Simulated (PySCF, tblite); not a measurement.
**C5H10BrFSi2: geometry, infrared bands and NMR shifts**

What infrared bands and NMR shifts should C5H10BrFSi2 (`C#C[C@](CF)(CBr)[SiH2][SiH3]`) show?

The runs use tblite 0.8.0 and PySCF 2.14.0, with density-fitted response routines of our own; the level of theory stands in each step. All values are computed, except where a source is named. Atoms are numbered from 0 throughout.

## (1) Starting geometry

19 atoms, charge 0, multiplicity 1; geometry from: force field or distance geometry start.

Bonds of the start (Å): C0–C1 1.18, C1–C2 1.51, C2–C3 1.53, C3–F4 1.37, C2–C5 1.54, C5–Br6 1.95, C2–Si7 1.99, Si7–Si8 2.31, C0–H9 1.08, C3–H10 1.10, C3–H11 1.09, C5–H12 1.10, C5–H13 1.10, Si7–H14 1.49, Si7–H15 1.49, Si8–H16 1.48, Si8–H17 1.48, Si8–H18 1.49.

## (2) Optimising the geometry with GFN2-xTB

What the job is given:

```
{"job": {"kind": "relax", "xc": "GFN2-xTB", "basis": "xTB"}, "charge": 0, "multiplicity": 1}
C     -3.003000     0.600100    -1.240400
C     -1.974500     0.275900    -0.751100
C     -0.673800    -0.158000    -0.110200
C     -0.353000    -1.583700    -0.569700
F      0.754500    -2.031500     0.103200
C     -0.765100    -0.032300     1.421600
Br    -2.155100    -1.141000     2.223800
Si     0.712700     1.091600    -0.789900
Si     2.781700     0.553200     0.075200
H     -3.943100     0.896000    -1.672000
H     -1.166400    -2.295800    -0.345900
H     -0.154600    -1.661800    -1.635200
H     -1.002600     0.990100     1.756900
H      0.170000    -0.343700     1.915300
H      0.721800     1.026400    -2.281100
H      0.324100     2.470800    -0.374700
H      3.268100    -0.734900    -0.462600
H      3.762400     1.605800    -0.280300
H      2.686200     0.482000     1.562800
```

Run with:

```bash
OMP_NUM_THREADS=1 python probes_run.py task.json out
```

The driver reads the jobs from task.json and runs them one after another.

Log:

```text
step      E/eV     max force
  0    -761.64976    3.321
  1    -761.54381    6.875
  2    -761.76035    0.775
  3    -761.78492    0.472
  4    -761.81469    0.835
  5    -761.83292    0.511
  6    -761.84811    0.239
  7    -761.85818    0.277
  8    -761.86576    0.319
  9    -761.87215    0.217
 10    -761.87684    0.152
 11    -761.88066    0.133
 12    -761.88415    0.149
 13    -761.88711    0.123
 14    -761.88902    0.088
 15    -761.89014    0.080
 16    -761.89100    0.076
 17    -761.89187    0.081
 18    -761.89271    0.074
 19    -761.89346    0.084
 20    -761.89421    0.092
 21    -761.89512    0.083
 22    -761.89629    0.121
 23    -761.89777    0.145
 24    -761.89953    0.123
 25    -761.90124    0.104
 26    -761.90259    0.097
 27    -761.90369    0.082
 28    -761.90464    0.096
 29    -761.90544    0.070
 30    -761.90610    0.072
 31    -761.90663    0.067
 32    -761.90708    0.052
 33    -761.90746    0.043
 34    -761.90773    0.030
 35    -761.90791    0.028
 36    -761.90805    0.027
 37    -761.90818    0.033
 38    -761.90837    0.037
 39    -761.90861    0.041
 40    -761.90886    0.040
 41    -761.90905    0.035
 42    -761.90920    0.024
 43    -761.90934    0.035
 44    -761.90951    0.037
 45    -761.90969    0.040
 46    -761.90986    0.035
 47    -761.91000    0.031
 48    -761.91014    0.028
 49    -761.91030    0.036
 50    -761.91045    0.030
 51    -761.91057    0.022
 52    -761.91070    0.025
 53    -761.91089    0.043
 54    -761.91112    0.052
 55    -761.91131    0.036
 56    -761.91142    0.025
 57    -761.91151    0.029
 58    -761.91163    0.037
 59    -761.91180    0.045
 60    -761.91198    0.032
 61    -761.91210    0.022
 62    -761.91220    0.022
 63    -761.91230    0.032
 64    -761.91240    0.028
 65    -761.91246    0.016
 66    -761.91250    0.014
 67    -761.91255    0.022
 68    -761.91262    0.031
 69    -761.91270    0.026
 70    -761.91276    0.017
 71    -761.91280    0.017
 72    -761.91285    0.022
 73    -761.91294    0.025
 74    -761.91307    0.027
 75    -761.91323    0.026
 76    -761.91337    0.026
 77    -761.91351    0.030
 78    -761.91367    0.031
 79    -761.91383    0.030
 80    -761.91397    0.025
 81    -761.91409    0.025
 82    -761.91420    0.027
 83    -761.91428    0.023
 84    -761.91433    0.020
 85    -761.91438    0.014
 86    -761.91443    0.016
 87    -761.91447    0.014
 88    -761.91451    0.015
 89    -761.91454    0.013
 90    -761.91458    0.015
 91    -761.91463    0.017
 92    -761.91468    0.016
 93    -761.91472    0.014
 94    -761.91476    0.014
 95    -761.91479    0.016
 96    -761.91486    0.019
 97    -761.91493    0.020
 98    -761.91499    0.013
 99    -761.91502    0.012
100    -761.91504    0.013
101    -761.91507    0.013
102    -761.91510    0.016
103    -761.91515    0.017
104    -761.91518    0.015
105    -761.91520    0.011
106    -761.91520    0.032
107    -761.91522    0.011
108    -761.91523    0.016
109    -761.91527    0.016
110    -761.91528    0.007
```

The steps of the relaxation: (not every step is listed) (the energy doesn't fall at every step)

```csv
step,energy from step 0 (eV),largest force (eV/Å)
0,0.0000,3.3213
1,0.1060,6.8751
2,-0.1106,0.7753
3,-0.1352,0.4722
4,-0.1649,0.8353
5,-0.1832,0.5108
6,-0.1984,0.2391
7,-0.2084,0.2770
8,-0.2160,0.3191
17,-0.2421,0.0813
26,-0.2528,0.0966
35,-0.2582,0.0279
44,-0.2597,0.0372
53,-0.2611,0.0432
62,-0.2624,0.0215
71,-0.2630,0.0169
80,-0.2642,0.0255
89,-0.2648,0.0134
98,-0.2652,0.0126
105,-0.2654,0.0111
106,-0.2654,0.0316
107,-0.2655,0.0111
108,-0.2655,0.0157
109,-0.2655,0.0156
110,-0.2655,0.0073
```

Distances of close pairs at the start and the end, largest changes first:

```csv
bond,before (Å),after (Å),change (Å)
C1–C2,1.514,1.445,-0.069
C2–Si7,1.986,1.950,-0.037
C0–H9,1.076,1.048,-0.027
Si8–H18,1.492,1.467,-0.026
C2–C5,1.540,1.514,-0.025
Si7–H14,1.493,1.469,-0.023
Si7–H15,1.492,1.471,-0.021
C5–Br6,1.951,1.971,+0.020
```

The final coordinates are the input of the step that follows.

## (3) Infrared spectrum with GFN2-xTB

What the job is given:

```
{"job": {"kind": "ir", "xc": "GFN2-xTB", "basis": "xTB"}, "charge": 0, "multiplicity": 1}
C     -2.962452     0.639465    -1.205058
C     -1.919514     0.276196    -0.742453
C     -0.677512    -0.144093    -0.135477
C     -0.393600    -1.584647    -0.539087
F      0.895445    -1.931668    -0.190856
C     -0.756656    -0.007483     1.370728
Br    -2.265558    -1.001158     2.158502
Si     0.742587     1.012489    -0.803896
Si     2.808587     0.552238     0.133388
H     -3.873609     0.952071    -1.619046
H     -1.059640    -2.294944    -0.035640
H     -0.476128    -1.710485    -1.622592
H     -0.912362     1.028424     1.668273
H      0.136342    -0.405705     1.850965
H      0.637102     0.833718    -2.258656
H      0.205824     2.354752    -0.531006
H      3.518004    -0.521964    -0.555897
H      3.631810     1.762505     0.049581
H      2.711525     0.199541     1.553838
```

Log:

```text
mode    cm-1     km/mol
  1      29.0      0.08
  2      56.5      0.97
  3      62.9      1.70
  4      87.6      0.61
  5      89.2      0.92
  6     111.5      1.38
  7     128.0      1.02
  8     176.9      4.62
  9     182.6      2.00
 10     217.2     10.95
 11     312.6      3.34
 12     356.7     24.36
 13     362.2     32.37
 14     446.4      8.80
 15     452.3     16.90
 16     464.3     40.76
 17     479.4      3.13
 18     485.2      4.03
 19     570.9     25.56
 20     610.3     10.81
 21     622.1      6.66
 22     667.0     18.50
 23     682.8    675.51
 24     692.5     20.02
 25     776.1    409.92
 26     796.4     88.73
 27     807.1    156.12
 28     813.7    146.18
 29     853.6      8.22
 30     903.6     28.49
 31    1010.9     41.96
 32    1033.1     59.73
 33    1088.7     22.32
 34    1151.5     23.24
 35    1206.7      4.24
 36    1230.7      9.67
 37    1249.7     55.48
 38    1321.7      8.64
 39    1432.5      2.39
 40    1458.5     11.66
 41    2196.4    273.08
 42    2211.1     26.11
 43    2229.3    489.36
 44    2236.5    294.78
 45    2278.8     12.13
 46    2286.7    281.51
 47    2937.9     37.28
 48    2967.2     21.96
 49    2997.7     11.42
 50    3001.1     10.75
 51    3401.7     10.28
```

The strongest bands and the atoms that carry them (share of the mass-weighted mode):

```csv
cm⁻¹,km/mol,atoms
683,675.5,"H15 40 %, H14 31 %, Si7 10 %"
776,409.9,"H16 23 %, H18 22 %, H15 18 %, H14 17 %"
807,156.1,"H17 53 %, H18 28 %, H16 14 %"
814,146.2,"H15 31 %, H14 30 %, H17 14 %"
2196,273.1,"H15 76 %, H14 18 %"
2229,489.4,"H18 71 %, H14 17 %"
2236,294.8,H17 90 %
2287,281.5,H16 96 %
```

## (4) Nuclear shieldings: PBE0/pcSseg-1

Settings changed since step 3:

```diff
@@ -1,2 +1,2 @@
-{"job": {"kind": "ir", "xc": "GFN2-xTB", "basis": "xTB"}, "charge": 0, "multiplicity": 1}
+{"job": {"kind": "nmr", "xc": "PBE0", "basis": "pcSseg-1"}, "charge": 0, "multiplicity": 1}
 C     -2.962452     0.639465    -1.205058
```

With the program's defaults for keys left out, this is: GIAO PBE0/pcSseg-1 NMR shielding, non-relativistic, gas phase.

Log:

```text
coarse grid: 76080 points
cycle   1  E = -3448.1805112815  dE = -3.568e-01  |g| = 8.453e-01  |ddm| = 4.158e+00
cycle   2  E = -3448.1610159834  dE =  1.950e-02  |g| = 7.292e-01  |ddm| = 1.447e+00
cycle   3  E = -3448.2298699395  dE = -6.885e-02  |g| = 2.691e-01  |ddm| = 1.064e+00
cycle   4  E = -3448.2407948463  dE = -1.092e-02  |g| = 1.060e-01  |ddm| = 3.127e-01
cycle   5  E = -3448.2432521923  dE = -2.457e-03  |g| = 2.986e-02  |ddm| = 1.003e-01
cycle   6  E = -3448.2434343774  dE = -1.822e-04  |g| = 5.113e-03  |ddm| = 2.529e-02
cycle   7  E = -3448.2434408451  dE = -6.468e-06  |g| = 1.044e-03  |ddm| = 7.894e-03
final grid: 158296 points
cycle   8  E = -3448.2434410286  dE =  2.827e-08  |g| = 1.230e-03  |ddm| = 5.592e-03
cycle   9  E = -3448.2434407887  dE =  2.398e-07  |g| = 1.609e-03  |ddm| = 3.860e-03
cycle  10  E = -3448.2434414302  dE = -6.415e-07  |g| = 1.670e-04  |ddm| = 2.129e-03
cycle  11  E = -3448.2434414359  dE = -5.703e-09  |g| = 2.996e-05  |ddm| = 2.343e-04
cycle  12  E = -3448.2434414361  dE = -2.037e-10  |g| = 1.447e-05  |ddm| = 3.843e-05
converged SCF energy = -3448.2434414361

GIAO shielding tensors (ppm)
atom      isotropic    diamagn.    paramagn.     s11        s22        s33       span
  0 C      103.221     258.094    -154.873     33.339     38.205    238.121    204.782
  1 C       99.841     262.251    -162.411     -2.598      5.305    296.815    299.413
  2 C      153.454     241.337     -87.883    144.269    147.993    168.101     23.832
  3 C       98.861     240.468    -141.607     64.699     80.262    151.623     86.924
  4 F      406.723     474.449     -67.726    362.021    397.647    460.501     98.480
  5 C      134.184     244.219    -110.035     88.015    145.884    168.652     80.637
  6 Br    2358.611    3121.765    -763.154   1892.443   2150.137   3033.252   1140.809
  7 Si     403.039     879.731    -476.692    363.258    385.413    460.446     97.189
  8 Si     466.667     879.385    -412.717    455.545    469.742    474.715     19.170
  9 H       29.793      34.400      -4.607     24.202     24.814     40.362     16.160
 10 H       26.230      28.167      -1.937     22.006     27.683     29.002      6.997
 11 H       27.080      28.839      -1.759     22.929     27.709     30.602      7.673
 12 H       27.833      29.055      -1.223     19.865     28.959     34.674     14.809
 13 H       27.604      29.717      -2.114     19.551     28.307     34.953     15.403
 14 H       27.386      29.107      -1.722     23.592     25.935     32.630      9.038
 15 H       27.703      29.313      -1.611     23.868     26.849     32.392      8.524
 16 H       28.246      28.400      -0.154     24.358     26.637     33.742      9.385
 17 H       28.348      27.936       0.413     24.526     25.576     34.943     10.417
 18 H       28.205      28.816      -0.611     24.041     28.255     32.319      8.278
```

Wall time 70 s (1 thread of Arm Neoverse V1, shared host); peak memory 1.1 GiB.

The references, computed at this level on geometries of the same kind, shield at (ppm): 1H TMS 31.72, 13C TMS 186.9, 29Si TMS 349.2, 19F CFCl3 170.9, 79Br HBr 2622. Their shielding less the atom's gives the shift. The references are single molecules in the gas phase, so shifts against H2O, NH3, PH3, H3PO4 or CFCl3 are not on the usual liquid scales and can be off by tens of ppm. Atoms listed in one row are averaged.

```csv
atoms,environment,σ (ppm),δ (ppm),δ scaled to CDCl3
C3,sp3 CH2 bonded to F,98.9,88.1,84.0
C1,alkyne carbon,99.8,87.1,83.1
C0,terminal alkyne carbon,103.2,83.7,79.8
C5,sp3 CH2 bonded to Br,134.2,52.7,34.7
C2,propargylic fully substituted sp3 carbon bonded to Si,153.5,33.5,30.8
H10,hydrogen on an sp3 CH2 bonded to F,26.23,5.49,5.28
H11,hydrogen on an sp3 CH2 bonded to F,27.08,4.64,4.48
H14,"hydrogen on a silicon bonded to C, Si",27.39,4.33,–
H13,hydrogen on an sp3 CH2 bonded to Br,27.60,4.11,3.98
H15,"hydrogen on a silicon bonded to C, Si",27.70,4.01,–
H12,hydrogen on an sp3 CH2 bonded to Br,27.83,3.88,3.77
"H16, H17, H18",hydrogen on a silicon bonded to Si,28.27,3.45,–
H9,hydrogen on a terminal alkyne carbon,29.79,1.92,1.92
F4,fluorine on an sp3 carbon,406.7,-235.8,–
Br6,bromine bonded to C,2359,263,–
Si7,"silicon bonded to C, Si, 2 H",403.0,-53.9,–
Si8,"silicon bonded to Si, 3 H",466.7,-117.5,–
```

The scaled column applies a straight-line fit of computed shieldings to shifts measured in CDCl3, with any fitted terms for Cl, Br or S neighbours, and one for carbons that bear F (root-mean-square error 0.16 ppm for H, 1.9 ppm for C).

The run also stored atomic charges by several schemes (e):

```csv
atoms,Mulliken,IAO,Hirshfeld,ESP fit
C0,-0.41,-0.23,-0.10,-0.33
C1,0.49,-0.04,-0.04,-0.17
C2,-0.83,-0.23,-0.06,0.36
C3,0.32,0.04,0.02,0.00
F4,-0.34,-0.33,-0.09,-0.21
C5,-0.08,-0.28,-0.05,-0.79
Br6,-0.16,-0.08,-0.05,-0.04
Si7,0.36,0.45,0.25,0.19
Si8,0.21,0.30,0.21,0.20
```

Mayer bond orders: C0–C1 2.48, C1–C2 0.85, C2–C3 0.99, C3–F4 0.85, C2–C5 1.02, C5–Br6 1.00, C2–Si7 0.78, Si7–Si8 0.89.

The fields below are evaluated on a grid from the run's orbitals.

Frontier orbitals at PBE0/pcSseg-1, with the share of their density that lies nearest to each atom:

```csv
orbital,energy (eV),lies on
HOMO,-7.68,C0 33 %; C1 22 %; Br6 12 %
LUMO,-0.60,Br6 16 %; Si7 13 %; C5 10 %
```

ELF in a plane through or near 6 of the atoms.

Values, 10 rows by 14 columns:
```
0.00 0.00 0.00 0.00 0.00 0.00 0.00 0.00 0.00 0.00 0.00 0.00 0.00 0.00
0.00 0.00 0.00 0.00 0.00 0.00 0.00 0.00 0.35 0.48 0.10 0.00 0.00 0.00
0.00 0.00 0.00 0.00 0.01 0.00 0.01 0.01 0.65 0.87 0.58 0.03 0.00 0.00
0.00 0.00 0.01 0.44 0.81 0.01 0.09 0.15 0.18 0.77 0.72 0.06 0.00 0.00
0.00 0.00 0.05 0.57 0.83 0.16 0.03 0.51 0.43 0.03 0.03 0.00 0.00 0.00
0.00 0.01 0.22 0.09 0.52 0.93 0.58 0.79 0.88 0.41 0.77 0.26 0.01 0.00
0.00 0.05 0.88 0.96 0.44 0.71 0.59 0.37 0.52 0.82 0.65 0.96 0.27 0.00
0.00 0.00 0.37 0.44 0.05 0.22 0.43 0.24 0.06 0.62 0.73 0.99 0.48 0.00
0.00 0.00 0.00 0.00 0.00 0.02 0.07 0.04 0.00 0.04 0.04 0.03 0.00 0.00
0.00 0.00 0.00 0.00 0.00 0.00 0.00 0.00 0.00 0.00 0.00 0.00 0.00 0.00
```
The map spans 13.0 Å across and 9.8 Å up, centred on the molecule. Atoms in the plane (x, y in Å): C0 (3.0, -1.3), C1 (1.9, -0.7), C2 (0.7, 0.1), Si7 (-0.8, -1.2), Si8 (-2.9, -0.2), H9 (3.9, -1.8).

On the surface of density 0.002 e/bohr³ the electrostatic potential runs from -0.89 V near Br6 to 1.41 V near H9.

## (5) What came out

| quantity | value |
| --- | --- |
| strongest single infrared mode (GFN2-xTB) | 683 cm⁻¹, 676 km/mol |
| zero-point energy (GFN2-xTB) | 77.5 kcal/mol |
| 13C shifts against TMS (PBE0/pcSseg-1) | 88.1, 87.1, 83.7, 52.7, 33.5 ppm |
| 1H shifts against TMS (PBE0/pcSseg-1, means over atoms taken as alike) | 5.49, 4.64, 4.33, 4.11, 4.01, 3.88, 3.45, 1.92 ppm |
| 19F shifts against CFCl3 (PBE0/pcSseg-1) | -235.8 ppm |
| 79Br shifts against HBr (PBE0/pcSseg-1) | 263 ppm |
| 29Si shifts against TMS (PBE0/pcSseg-1) | -53.9, -117.5 ppm |
| surface potential, least and greatest | -0.89 V and 1.41 V |

What this shows: Relaxing lowered the energy by 0.266 eV in 110 steps; the close pair that moved most is C1–C2, from 1.514 to 1.445 Å. All 51 modes are real, so the xTB geometry is a minimum. The strongest single mode, at 683 cm⁻¹, moves mainly H15 and H14. Unscaled tight-binding wavenumbers are off by several per cent, some by more. Its intensities can rank the bands wrongly. C5 stands next to heavy halogen, whose spin-orbit shielding this run leaves out, so the computed shift lies too far downfield, most of all for carbon beside Br or I. The most deshielded carbon is C3 (sp3 CH2 bonded to F), at 88.1 ppm: pulled downfield by the heteroatom. At PBE0/pcSseg-1: Shielding is most anisotropic at Br6 (span 1141 ppm, paramagnetic term -763 ppm). By nearest atom (PBE0/pcSseg-1), the HOMO sits on C0 33 %; C1 22 % and the LUMO on Br6 16 %; Si7 13 %. Spin-orbit coupling is left out, which matters for shieldings and couplings at and beside the heavy atoms.
